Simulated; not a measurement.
# Rb4GeN2: one candidate of a structure search, part 3 of 4

The task: take a trial cell of Rb4GeN2 to zero force and stress.

DFT PBE, scalar-relativistic, plane waves, PAW. The steps go on from the part before.

## Step 5: Relaxation on the finer mesh

The end of the coarse run is made exact in the group found at a tolerance of 0.06 Å and reduced to its primitive cell.

Input file input.yaml:

```yaml
crystal:
  lattice:
    - [1.6807089687, -10.3507821537, 0.0]
    - [1.6807089687, 10.3507821537, 0.0]
    - [0.0, 0.0, 10.2882883942]
  atoms:
    - { symbol: Rb, position: [0.1442446228, 0.8557553772, 0.5] }
    - { symbol: Rb, position: [0.8557553772, 0.1442446228, 0.5] }
    - { symbol: Rb, position: [0.0, 0.0, 0.7901184844] }
    - { symbol: Rb, position: [0.0, 0.0, 0.2098815156] }
    - { symbol: Ge, position: [0.5, 0.5, 0.5] }
    - { symbol: "N", position: [0.25, 0.75, 0.0] }
    - { symbol: "N", position: [0.75, 0.25, 0.0] }
basis:
  ecutwfc: 420
kpoints:
  mp_grid: { grid: [12, 12, 4] }
hamiltonian:
  xc: pbe
scf:
  occupations: { method: gaussian, width: 0.1 }
output:
  forces: true
  stress: true
  eigenvalues: true
relax:
  adjacent_minimum: "off"
  f_tol: 0.01
  max_steps: 80
  cell: { stress_tol: 0.05 }
```

The run is started by

```sh
$ dft run input.yaml --threads 1 --pin off --max-ram 2560MiB --backend cpu --events-out ev --progress --plain --runs-dir out
```

The log of the run:

```text
Warning: RAYON_NUM_THREADS=1 ignored (pool sized by the plan → 1); use --threads N
basis.fft_grid_basis auto: the FFT boxes are laid along the combinations [[1, 1, 0], [0, 1, 0], [0, 0, 1]] of the cell's own vectors, 3.361, 10.486 and 10.288 Å long. The dense box has 24×72×72 points. Along the cell's own vectors, as sized, it would have 72×72×72, 3.00 times as many. Of the 8 symmetry operations that the crystal satisfies within crystal.symmetry.tolerance (time reversal apart; of a slab, those that keep its plane) the dense box along the cell's own vectors carries 8, and the one as laid loses 4 of those. basis.fft_grid_basis: typed keeps the cell's own vectors: state it where this run's energies or levels are differenced outside the engine with another run's, or held beside a run that keeps those vectors.
Engine: dft, aarch64-unknown-linux-gnu
Pseudopotentials: kind: paw
Pseudopotential: Rb, paw, valence charge 9, recommended cutoff 420 eV (normal), Rb.paw
Pseudopotential: Ge, paw, valence charge 14, recommended cutoff 420 eV (normal), Ge.paw
Pseudopotential: N, paw, valence charge 5, recommended cutoff 420 eV (normal), N.paw
Functional definition: PBE
  parameter kappa = 0.804
  parameter beta = 0.06672455060314922
  exchange = pbe_x(kappa = kappa, mu = beta*pi^2/3)
  correlation = pbe_c(beta = beta)
Crystal: 7 atoms, lattice volume = 357.964 Å³
Basis set: ecut = 420 eV, 7037 PW (Γ), FFT grids on a1+a2, a2, a3, exchange–correlation on 48×144×144 points (8 copies of the dense FFT grid, shifted against one another)
Bands: 37, of which v1, the nominal top of the filled ones, is band 30 counted from 1 (29 counted from 0)
Symmetry: 8 space group operations
Space group: Cmmm (ITA 65), of the structure as read, at distance tolerance 7.1e-5 Å
k-points: 129 of 576
Non-local potential: Rb, projectors of the file, l = 0: 3, l = 1: 2, l = 2: 2
Non-local potential: Ge, projectors of the file, l = 0: 2, l = 1: 2, l = 2: 3, l = 3: 1
Non-local potential: N, projectors of the file, l = 0: 2, l = 1: 2, l = 2: 1
PAW form: soft (Blöchl's): semilocal exchange-correlation on the pseudo side does not see the compensation charge
PAW one-centre angular grid: Rb, 110 points (default); XC on 64 Gauss nodes
PAW one-centre angular grid: Ge, 590 points (default); XC on 64 Gauss nodes
PAW one-centre angular grid: N, 110 points (default); XC on 64 Gauss nodes
Initial density: superposition of atomic densities (neutral atoms: chi_scale 0, normalization atom), corrected by the library's trained network
Initial wavefunctions: pseudopotential atomic-orbital guess
Functional: x = pbe(κ = 0.804, μ = 0.2195149727645171), c = pbe(β = 0.06672455060314922)
SCF iter   1: F=—  HF=-18132.865563 eV  |F-HF|=—  |Δ(HF+E_count)|=         —  Δρ=9.28e-2  dr2=1.41e2  ethr=1.77e-3  ⟨swp⟩=7.9  Hψ=22144  notcnv=0
preconditioner: auto → LDOS  [metal: Δε(μ)=0.040 eV  Ē_g=10.675 eV  σ=0.100 eV  W_gap=0.22  n_scr=48 (ndim 8)  ℏωp=12.2 eV  f_vac=0.264  D(μ)=3.37/eV (n_scr^D=12)  β→1.0]
SCF iter   2: F=—  HF=-18125.329297 eV  |F-HF|=—  |Δ(HF+E_count)|=    7.54e0  Δρ=9.19e-2  dr2=3.46e1  ethr=1.77e-3  ⟨swp⟩=4.6  Hψ=10755  notcnv=0  defer=226
SCF iter   3: F=—  HF=-18125.425289 eV  |F-HF|=—  |Δ(HF+E_count)|=   9.60e-2  Δρ=4.60e-2  dr2=1.37e1  ethr=1.77e-3  ⟨swp⟩=2.8  Hψ=9323  notcnv=0  defer=209
SCF iter   4: F=—  HF=-18124.824081 eV  |F-HF|=—  |Δ(HF+E_count)|=   6.01e-1  Δρ=1.17e-2  dr2=1.99e0  ethr=1.77e-3  ⟨swp⟩=2.3  Hψ=9214  notcnv=0  defer=210
SCF iter   5: F=—  HF=-18124.708069 eV  |F-HF|=—  |Δ(HF+E_count)|=   1.16e-1  Δρ=5.13e-3  dr2=7.36e-2  ethr=1.77e-3  ⟨swp⟩=2.2  Hψ=6418  notcnv=0  defer=236
SCF iter   6: F=—  HF=-18124.708080 eV  |F-HF|=—  |Δ(HF+E_count)|=   1.16e-5  Δρ=3.81e-3  dr2=1.46e-1  ethr=1.23e-4  ⟨swp⟩=2.3  Hψ=8034  notcnv=0  defer=248
SCF iter   7: F=—  HF=-18124.697616 eV  |F-HF|=—  |Δ(HF+E_count)|=   1.05e-2  Δρ=9.22e-4  dr2=8.12e-3  ethr=1.23e-4  ⟨swp⟩=2.3  Hψ=8294  notcnv=0  defer=215
SCF iter   8: F=—  HF=-18124.697212 eV  |F-HF|=—  |Δ(HF+E_count)|=   4.04e-4  Δρ=1.95e-4  dr2=4.94e-4  ethr=1.35e-5  ⟨swp⟩=1.7  Hψ=5682  notcnv=0  defer=215
SCF iter   9: F=—  HF=-18124.697224 eV  |F-HF|=—  |Δ(HF+E_count)|=   1.23e-5  Δρ=1.77e-4  dr2=1.51e-4  ethr=8.24e-7  ⟨swp⟩=2.7  Hψ=7848  notcnv=0  defer=215
SCF iter  10: F=—  HF=-18124.697205 eV  |F-HF|=—  |Δ(HF+E_count)|=   1.88e-5  Δρ=4.83e-5  dr2=2.90e-5  ethr=2.52e-7  ⟨swp⟩=2.0  Hψ=6185  notcnv=0  defer=215
SCF iter  11: F=—  HF=-18124.697407 eV  |F-HF|=—  |Δ(HF+E_count)|=   2.01e-4  Δρ=2.05e-5  dr2=3.40e-6  ethr=4.84e-8  ⟨swp⟩=2.6  Hψ=7296  notcnv=0  defer=213
SCF iter  12: F=—  HF=-18124.697406 eV  |F-HF|=—  |Δ(HF+E_count)|=   3.96e-7  Δρ=9.76e-6  dr2=1.18e-6  ethr=5.66e-9  ⟨swp⟩=1.2  Hψ=4581  notcnv=0  defer=213
SCF iter  13: F=—  HF=-18124.697406 eV  |F-HF|=—  |Δ(HF+E_count)|=   4.69e-7  Δρ=5.78e-6  dr2=3.80e-7  ethr=1.97e-9  ⟨swp⟩=2.0  Hψ=7334  notcnv=0  defer=213
SCF iter  14: F=-18124.697406 eV  HF=-18124.697406 eV  |F-HF|=1.93e-8  |Δ(HF+E_count)|=   4.47e-8  Δρ=1.36e-6  dr2=3.36e-8  ethr=1.67e-10  ⟨swp⟩=11.1  Hψ=24428  notcnv=0
SCF 1 converged in 14 iterations: F = -18124.697406 eV  dr2 = 3.36e-8
relax step   1: F+E_penalty+E_count = -18124.69740588 eV  Δ(F+E_penalty+E_count) = +0.000e0 eV  max|allowed force component| = 3.909e-2 eV/Å  Δτ_max = 0.0000 Å  P = -0.368 GPa  Ω = 357.964 Å³  (14 SCF iters, dr2 threshold 1.00e-7 eV, accepted)
Crystal: 7 atoms, lattice volume = 352.434 Å³
Basis set: ecut = 420 eV, 6869 PW (Γ), FFT grids on a1+a2, a2, a3, exchange–correlation on 48×144×144 points (8 copies of the dense FFT grid, shifted against one another)
Initial density: handed on by an earlier stage of this run
Initial wavefunctions: those handed on with the density
iter 1 solved again at ethr=3.23e-5 eV; its pass at ethr=3.10e-3 eV (dr2=1.94e-2 eV) is discarded
SCF iter   1: F=—  HF=-18124.719814 eV  |F-HF|=—  |Δ(HF+E_count)|=         —  Δρ=1.02e-3  dr2=2.05e-2  ethr=3.23e-5  ⟨swp⟩=1.4  Hψ=23991  notcnv=0
preconditioner: auto → LDOS  [metal: Δε(μ)=0.014 eV  Ē_g=10.684 eV  σ=0.100 eV  W_gap=0.08  n_scr=48 (ndim 8)  ℏωp=12.6 eV  f_vac=0.307  D(μ)=5.25/eV (n_scr^D=20)  β→1.0]
SCF iter   2: F=—  HF=-18124.716562 eV  |F-HF|=—  |Δ(HF+E_count)|=   3.25e-3  Δρ=5.90e-4  dr2=3.10e-3  ethr=3.23e-5  ⟨swp⟩=2.0  Hψ=7248  notcnv=0
SCF iter   3: F=—  HF=-18124.716161 eV  |F-HF|=—  |Δ(HF+E_count)|=   4.01e-4  Δρ=2.82e-4  dr2=7.90e-4  ethr=5.17e-6  ⟨swp⟩=2.0  Hψ=7312  notcnv=0
SCF iter   4: F=—  HF=-18124.716122 eV  |F-HF|=—  |Δ(HF+E_count)|=   3.98e-5  Δρ=1.40e-4  dr2=2.21e-4  ethr=1.32e-6  ⟨swp⟩=2.5  Hψ=7434  notcnv=0
SCF iter   5: F=—  HF=-18124.716301 eV  |F-HF|=—  |Δ(HF+E_count)|=   1.79e-4  Δρ=4.54e-5  dr2=3.65e-5  ethr=3.69e-7  ⟨swp⟩=2.2  Hψ=5899  notcnv=0
SCF iter   6: F=—  HF=-18124.716287 eV  |F-HF|=—  |Δ(HF+E_count)|=   1.31e-5  Δρ=2.35e-5  dr2=7.41e-6  ethr=6.08e-8  ⟨swp⟩=2.0  Hψ=8125  notcnv=0
SCF iter   7: F=—  HF=-18124.716285 eV  |F-HF|=—  |Δ(HF+E_count)|=   2.44e-6  Δρ=1.46e-5  dr2=7.37e-7  ethr=1.24e-8  ⟨swp⟩=2.0  Hψ=8135  notcnv=0
SCF iter   8: F=-18124.716284 eV  HF=-18124.716284 eV  |F-HF|=2.85e-8  |Δ(HF+E_count)|=   5.06e-7  Δρ=2.37e-6  dr2=8.05e-8  ethr=1.17e-9  ⟨swp⟩=8.2  Hψ=21288  notcnv=0
SCF 2 converged in 8 iterations: F = -18124.716284 eV  dr2 = 8.05e-8
relax step   2: F+E_penalty+E_count = -18124.71628442 eV  Δ(F+E_penalty+E_count) = -1.888e-2 eV  max|allowed force component| = 1.641e-2 eV/Å  Δτ_max = 0.0357 Å  P = -0.225 GPa  Ω = 352.434 Å³  energy of the carried Pulay correction = +1.819e-3 eV  (8 SCF iters, dr2 threshold 7.00e-7 eV, accepted)
Crystal: 7 atoms, lattice volume = 348.520 Å³
Basis set: ecut = 420 eV, 6817 PW (Γ), FFT grids on a1+a2, a2, a3, exchange–correlation on 48×144×144 points (8 copies of the dense FFT grid, shifted against one another)
iter 1 solved again at ethr=6.59e-4 eV; its pass at ethr=3.10e-3 eV (dr2=3.96e-1 eV) is discarded
SCF iter   1: F=—  HF=-18124.741277 eV  |F-HF|=—  |Δ(HF+E_count)|=         —  Δρ=5.13e-3  dr2=3.96e-1  ethr=6.59e-4  ⟨swp⟩=1.0  Hψ=22550  notcnv=0
preconditioner: auto → LDOS  [metal: Δε(μ)=0.020 eV  Ē_g=10.754 eV  σ=0.100 eV  W_gap=0.11  n_scr=48 (ndim 8)  ℏωp=12.7 eV  f_vac=0.306  D(μ)=4.77/eV (n_scr^D=20)  β→1.0]
SCF iter   2: F=—  HF=-18124.715087 eV  |F-HF|=—  |Δ(HF+E_count)|=   2.62e-2  Δρ=9.00e-4  dr2=2.54e-3  ethr=6.59e-4  ⟨swp⟩=2.1  Hψ=5586  notcnv=0
SCF iter   3: F=—  HF=-18124.724514 eV  |F-HF|=—  |Δ(HF+E_count)|=   9.43e-3  Δρ=2.15e-4  dr2=3.72e-4  ethr=4.23e-6  ⟨swp⟩=2.0  Hψ=8173  notcnv=0  defer=21
SCF iter   4: F=—  HF=-18124.724795 eV  |F-HF|=—  |Δ(HF+E_count)|=   2.81e-4  Δρ=1.32e-4  dr2=1.08e-4  ethr=6.19e-7  ⟨swp⟩=2.0  Hψ=8105  notcnv=0  defer=21
SCF iter   5: F=—  HF=-18124.724759 eV  |F-HF|=—  |Δ(HF+E_count)|=   3.63e-5  Δρ=4.39e-5  dr2=1.32e-5  ethr=1.79e-7  ⟨swp⟩=2.0  Hψ=8101  notcnv=0  defer=21
SCF iter   6: F=—  HF=-18124.724760 eV  |F-HF|=—  |Δ(HF+E_count)|=   7.94e-7  Δρ=1.69e-5  dr2=1.26e-6  ethr=2.20e-8  ⟨swp⟩=2.0  Hψ=8103  notcnv=0  defer=21
SCF iter   7: F=-18124.724762 eV  HF=-18124.724762 eV  |F-HF|=7.62e-8  |Δ(HF+E_count)|=   2.59e-6  Δρ=5.86e-6  dr2=2.79e-7  ethr=1.17e-9  ⟨swp⟩=8.2  Hψ=21588  notcnv=0
SCF 3 converged in 7 iterations: F = -18124.724762 eV  dr2 = 2.79e-7
relax step   3: F+E_penalty+E_count = -18124.72476233 eV  Δ(F+E_penalty+E_count) = -8.478e-3 eV  max|allowed force component| = 1.448e-2 eV/Å  Δτ_max = 0.0026 Å  P = -0.031 GPa  Ω = 348.520 Å³  energy of the carried Pulay correction = +3.123e-3 eV  (7 SCF iters, dr2 threshold 7.00e-7 eV, accepted)
Crystal: 7 atoms, lattice volume = 348.795 Å³
iter 1 solved again at ethr=1.36e-5 eV; its pass at ethr=3.10e-3 eV (dr2=8.14e-3 eV) is discarded
SCF iter   1: F=—  HF=-18124.725441 eV  |F-HF|=—  |Δ(HF+E_count)|=         —  Δρ=6.02e-4  dr2=8.32e-3  ethr=1.36e-5  ⟨swp⟩=2.3  Hψ=21773  notcnv=0
preconditioner: auto → LDOS  [metal: Δε(μ)=0.006 eV  Ē_g=10.674 eV  σ=0.100 eV  W_gap=0.03  n_scr=48 (ndim 8)  ℏωp=12.6 eV  f_vac=0.308  D(μ)=4.88/eV (n_scr^D=20)  β→1.0]
SCF iter   2: F=—  HF=-18124.724855 eV  |F-HF|=—  |Δ(HF+E_count)|=   5.85e-4  Δρ=2.10e-4  dr2=2.90e-4  ethr=1.36e-5  ⟨swp⟩=1.8  Hψ=4900  notcnv=0
SCF iter   3: F=—  HF=-18124.724911 eV  |F-HF|=—  |Δ(HF+E_count)|=   5.59e-5  Δρ=1.35e-4  dr2=1.78e-4  ethr=4.84e-7  ⟨swp⟩=2.0  Hψ=8325  notcnv=0
SCF iter   4: F=—  HF=-18124.724900 eV  |F-HF|=—  |Δ(HF+E_count)|=   1.12e-5  Δρ=5.81e-5  dr2=3.78e-5  ethr=2.97e-7  ⟨swp⟩=1.2  Hψ=5029  notcnv=0
SCF iter   5: F=—  HF=-18124.724956 eV  |F-HF|=—  |Δ(HF+E_count)|=   5.58e-5  Δρ=7.60e-6  dr2=3.49e-7  ethr=6.31e-8  ⟨swp⟩=2.2  Hψ=6696  notcnv=0
SCF iter   6: F=—  HF=-18124.725118 eV  |F-HF|=—  |Δ(HF+E_count)|=   1.62e-4  Δρ=2.27e-6  dr2=8.79e-8  ethr=5.81e-10  ⟨swp⟩=2.4  Hψ=7934  notcnv=0
SCF iter   7: F=-18124.725118 eV  HF=-18124.725118 eV  |F-HF|=2.06e-8  |Δ(HF+E_count)|=   3.69e-9  Δρ=1.12e-6  dr2=2.19e-8  ethr=3.77e-11  ⟨swp⟩=6.0  Hψ=18956  notcnv=0
SCF 4 converged in 7 iterations: F = -18124.725118 eV  dr2 = 2.19e-8
relax step   4: F+E_penalty+E_count = -18124.72511758 eV  Δ(F+E_penalty+E_count) = -3.553e-4 eV  max|allowed force component| = 3.261e-3 eV/Å  Δτ_max = 0.0083 Å  P = +0.008 GPa  Ω = 348.795 Å³  energy of the carried Pulay correction = +3.031e-3 eV  (7 SCF iters, dr2 threshold 2.26e-8 eV, accepted)
Initial wavefunctions: pseudopotential atomic-orbital guess (no wavefunctions were taken with the density)
iter 1 solved again at ethr=3.94e-8 eV; its pass at ethr=3.10e-3 eV (dr2=2.37e-5 eV) is discarded
SCF iter   1: F=—  HF=-18124.722466 eV  |F-HF|=—  |Δ(HF+E_count)|=         —  Δρ=4.68e-5  dr2=1.87e-6  ethr=3.94e-8  ⟨swp⟩=4.3  Hψ=38547  notcnv=0
preconditioner: auto → LDOS  [metal: Δε(μ)=0.019 eV  Ē_g=10.669 eV  σ=0.100 eV  W_gap=0.11  n_scr=48 (ndim 8)  ℏωp=12.6 eV  f_vac=0.308  D(μ)=4.92/eV (n_scr^D=20)  β→1.0]
SCF iter   2: F=—  HF=-18124.722687 eV  |F-HF|=—  |Δ(HF+E_count)|=   2.21e-4  Δρ=1.43e-5  dr2=9.69e-7  ethr=3.12e-9  ⟨swp⟩=2.0  Hψ=8125  notcnv=0
SCF iter   3: F=—  HF=-18124.722687 eV  |F-HF|=—  |Δ(HF+E_count)|=   9.99e-8  Δρ=2.85e-6  dr2=3.00e-8  ethr=1.61e-9  ⟨swp⟩=2.0  Hψ=7990  notcnv=0
SCF iter   4: F=—  HF=-18124.722687 eV  |F-HF|=—  |Δ(HF+E_count)|=   5.62e-9  Δρ=1.80e-6  dr2=1.32e-8  ethr=4.99e-11  ⟨swp⟩=2.0  Hψ=8124  notcnv=0
SCF iter   5: F=—  HF=-18124.722687 eV  |F-HF|=—  |Δ(HF+E_count)|=   7.90e-9  Δρ=2.44e-7  dr2=3.42e-10  ethr=2.21e-11  ⟨swp⟩=2.0  Hψ=8075  notcnv=0
SCF iter   6: F=-18124.722687 eV  HF=-18124.722687 eV  |F-HF|=2.55e-11  |Δ(HF+E_count)|=  6.37e-10  Δρ=5.38e-8  dr2=1.37e-11  ethr=1.00e-12  ⟨swp⟩=7.0  Hψ=20380  notcnv=0
SCF 5 converged in 6 iterations: F = -18124.722687 eV  dr2 = 1.37e-11
relax step   5: F+E_penalty+E_count = -18124.72268738 eV  Δ(F+E_penalty+E_count) = +2.430e-3 eV  max|allowed force component| = 3.168e-3 eV/Å  Δτ_max = 0.0000 Å  P = -0.003 GPa  Ω = 348.795 Å³  stress off target by 3.56e-2 GPa  SCF on the basis re-selected at this cell (its energy is not comparable with the rows above)  (6 SCF iters)
basis re-selected at this cell: Δ(F+E_penalty+E_count) = +2.430e-3 eV, ΔP = -0.011 GPa vs the last step (what re-selecting the basis moved, of the pressure what is left beyond the Pulay correction that the steps carried, after the strain that the cell walked since its last selection, with what the two solves' SCF thresholds leave and, on support functions, any second-order correction that the steps lacked; it is no measure of the basis error at this ecutwfc). This SCF's stress stands 3.56e-2 GPa from its target on what of the cell is left free (relax.cell.stress_tol is 5.00e-2 GPa) and its largest allowed force component is 3.17e-3 eV/Å (relax.f_tol is 1.00e-2 eV/Å): within both
SCF converged after 6 iterations
Free energy (F): -18124.722687 eV
Harris-Foulkes:  -18124.722687 eV  (|F-HF|=2.55e-11)
Internal energy: -18124.698110 eV  (E = F + TS)
E sigma→0 (E₀):  -18124.710399 eV
Entropy (-TS):   -0.024577 eV (-3.511 meV/atom)
Fermi energy:    2.793926 eV
--- Per-component energies (eV) ---
  E_band       = -700.313568
  E_kinetic    = 1120.180712
  E_local      = -8008.023994  (includes V_loc(G=0)·N_el)
  E_nonlocal   = 1204.146612
  E_hartree    = 3114.958035
  E_xc         = -711.627388
  E_vxc        = -756.174663  (∫ρ·V_xc dr)
  E_paw        = -12740.278604  (= ΣΔE_a)
  E_vpaw       = -490.358827  (= ΣTr[D̂ρ^β])
  E_aug_tail   = 0.000449  (compensation charges beyond the density's cutoff)
  E_ewald      = -2104.053932
  E_smearing   = -0.024577  (= −TS)
  E_closure    = -0.000000  (closes the sum)
  Σ components = -18124.722687   (vs F -18124.722687, Δ=0.00e0)
--- Forces (eV/Å), atoms counted from 1 ---
  atom   1  Rb     0.00000000    -0.00084737    -0.00000000
  atom   2  Rb    -0.00000000     0.00084737     0.00000000
  atom   3  Rb     0.00000000     0.00000000     0.00316797
  atom   4  Rb    -0.00000000    -0.00000000    -0.00316797
  atom   5  Ge     0.00000000     0.00000000     0.00000000
  atom   6  N     -0.00000000     0.00001419    -0.00000000
  atom   7  N      0.00000000    -0.00001419     0.00000000
  max |Σ_I F_I| component: 8.67e-19 eV/Å
--- Stress (GPa, compression-positive) ---
       -0.035574       0.000000      -0.000000
        0.000000       0.004280       0.000000
       -0.000000       0.000000       0.023376
  P = ⅓ Tr σ = -0.0026 GPa (-0.026 kbar)
--- Band table (eV; the first three rows and the last of 129) ---
  k-point 0: bands = ["-26.1532", "-26.1404", "-26.1399", "-26.1392", "-20.7932", "-20.7462", "-20.7452", "-20.6722", "-20.6651", "-14.2318", "-10.4188", "-10.3620", "-10.3264", "-10.3244", "-10.2125", "-10.1778", "-10.1196", "-10.1157", "-9.4527", "-9.4481", "-9.4400", "-9.4363", "-4.8184", "-4.6896", "-4.0705", "-1.1072", "-1.1072", "1.5947", "1.5947", "1.9165", "2.4639", "4.0677", "4.0742", "4.4516", "4.4805", "4.9837", "5.0258"]
  k-point 1: bands = ["-26.1521", "-26.1440", "-26.1399", "-26.1368", "-20.7932", "-20.7462", "-20.7452", "-20.6722", "-20.6651", "-14.2318", "-10.4013", "-10.3665", "-10.3314", "-10.3193", "-10.2161", "-10.2026", "-10.1186", "-10.1027", "-9.4515", "-9.4481", "-9.4431", "-9.4345", "-4.8108", "-4.6896", "-4.0705", "-1.1083", "-1.1070", "1.3154", "1.5955", "2.0865", "2.7664", "3.9083", "4.1404", "4.3073", "4.4621", "4.8094", "5.0522"]
  k-point 2: bands = ["-26.1503", "-26.1469", "-26.1399", "-26.1357", "-20.7932", "-20.7462", "-20.7452", "-20.6722", "-20.6651", "-14.2318", "-10.3700", "-10.3691", "-10.3524", "-10.3129", "-10.2236", "-10.2200", "-10.1176", "-10.0942", "-9.4489", "-9.4481", "-9.4468", "-9.4334", "-4.8032", "-4.6896", "-4.0705", "-1.1096", "-1.1068", "1.1561", "1.5964", "2.1518", "3.1905", "3.6314", "4.1464", "4.2858", "4.3907", "4.6306", "5.1666"]
  k-point 128: bands = ["-26.1473", "-26.1469", "-26.1451", "-26.1334", "-20.7932", "-20.7462", "-20.7452", "-20.6722", "-20.6651", "-14.2318", "-10.3765", "-10.3443", "-10.3394", "-10.3002", "-10.2275", "-10.2176", "-10.2100", "-10.0465", "-9.4533", "-9.4468", "-9.4411", "-9.4359", "-4.7891", "-4.6896", "-4.0705", "-1.1096", "-1.1095", "1.1676", "1.1708", "3.0202", "3.2805", "3.2828", "3.8282", "4.5449", "4.5839", "4.7301", "4.7346"]
--- Relaxed structure (4 steps of the walk, 4 accepted, 1 SCFs on fresh bases) ---
  F+E_penalty+E_count = -18124.72268738 eV   max|allowed force component| = 3.168e-3 eV/Å   (the final SCF, on the basis selected at the relaxed cell)
  cell:  # Å, volume = 348.7945 Å³
    - [1.6470632209927756, -10.28673290262532, 6.583193153162288e-34]
    - [1.6470632209927756, 10.28673290262532, 8.688887415011152e-34]
    - [4.674324115327313e-33, 1.0464904735807417e-34, 10.293236581175872]
  atoms:
    - { symbol: Rb, position: [0.14569142994157475, 0.8543085700584252, 0.5] }
    - { symbol: Rb, position: [0.8543085700584252, 0.14569142994157475, 0.5] }
    - { symbol: Rb, position: [-1.1111972580823678e-33, -1.1205005644209077e-33, 0.7909557569847713] }
    - { symbol: Rb, position: [-6.017118530249878e-35, -2.2957959948339563e-35, 0.20904424301522864] }
    - { symbol: Ge, position: [0.5, 0.5, 0.5] }
    - { symbol: N, position: [0.2500004716160682, 0.7499995283839318, -2.4087353496521814e-20] }
    - { symbol: N, position: [0.7499995283839318, 0.2500004716160682, -2.4087353496521817e-20] }
```

Run time: 8.3 min. Hardware: 1 thread of Arm Neoverse V2, shared host; peak memory 1.3 GiB.

The steps of the relaxation:

```
step  energy from step 1 (eV/cell)  largest force component (eV/Å)  pressure (GPa)  volume (Å³)
   1                        0.0000                          0.0391           -0.37       357.96
   2                       -0.0189                          0.0164           -0.22       352.43
   3                       -0.0274                          0.0145           -0.03       348.52
   4                       -0.0277                          0.0033            0.01       348.79
   5                       -0.0253                          0.0032            0.00       348.79
```

Step 1 is the start. Step 5 repeats the geometry before it on a plane-wave basis chosen anew for that cell, so its energy need not be comparable with the rows above.

Lengths and angles in the start's conventional setting:

|  | before | after | change |
| --- | --- | --- | --- |
| a (Å) | 3.361 | 3.294 | -2.0 % |
| b (Å) | 20.702 | 20.573 | -0.6 % |
| c (Å) | 10.288 | 10.293 | 0.0 % |
| volume (Å³/atom) | 51.14 | 49.83 | -2.6 % |
| shortest distance (Å) | 1.681 | 1.647 | -2.0 % |
| space group (0.01 Å) | Cmmm | Cmmm | same |

Forces and stress were held to the start's 8 operations: a distortion of lower symmetry was not tested.

[end of part 3 of 4]
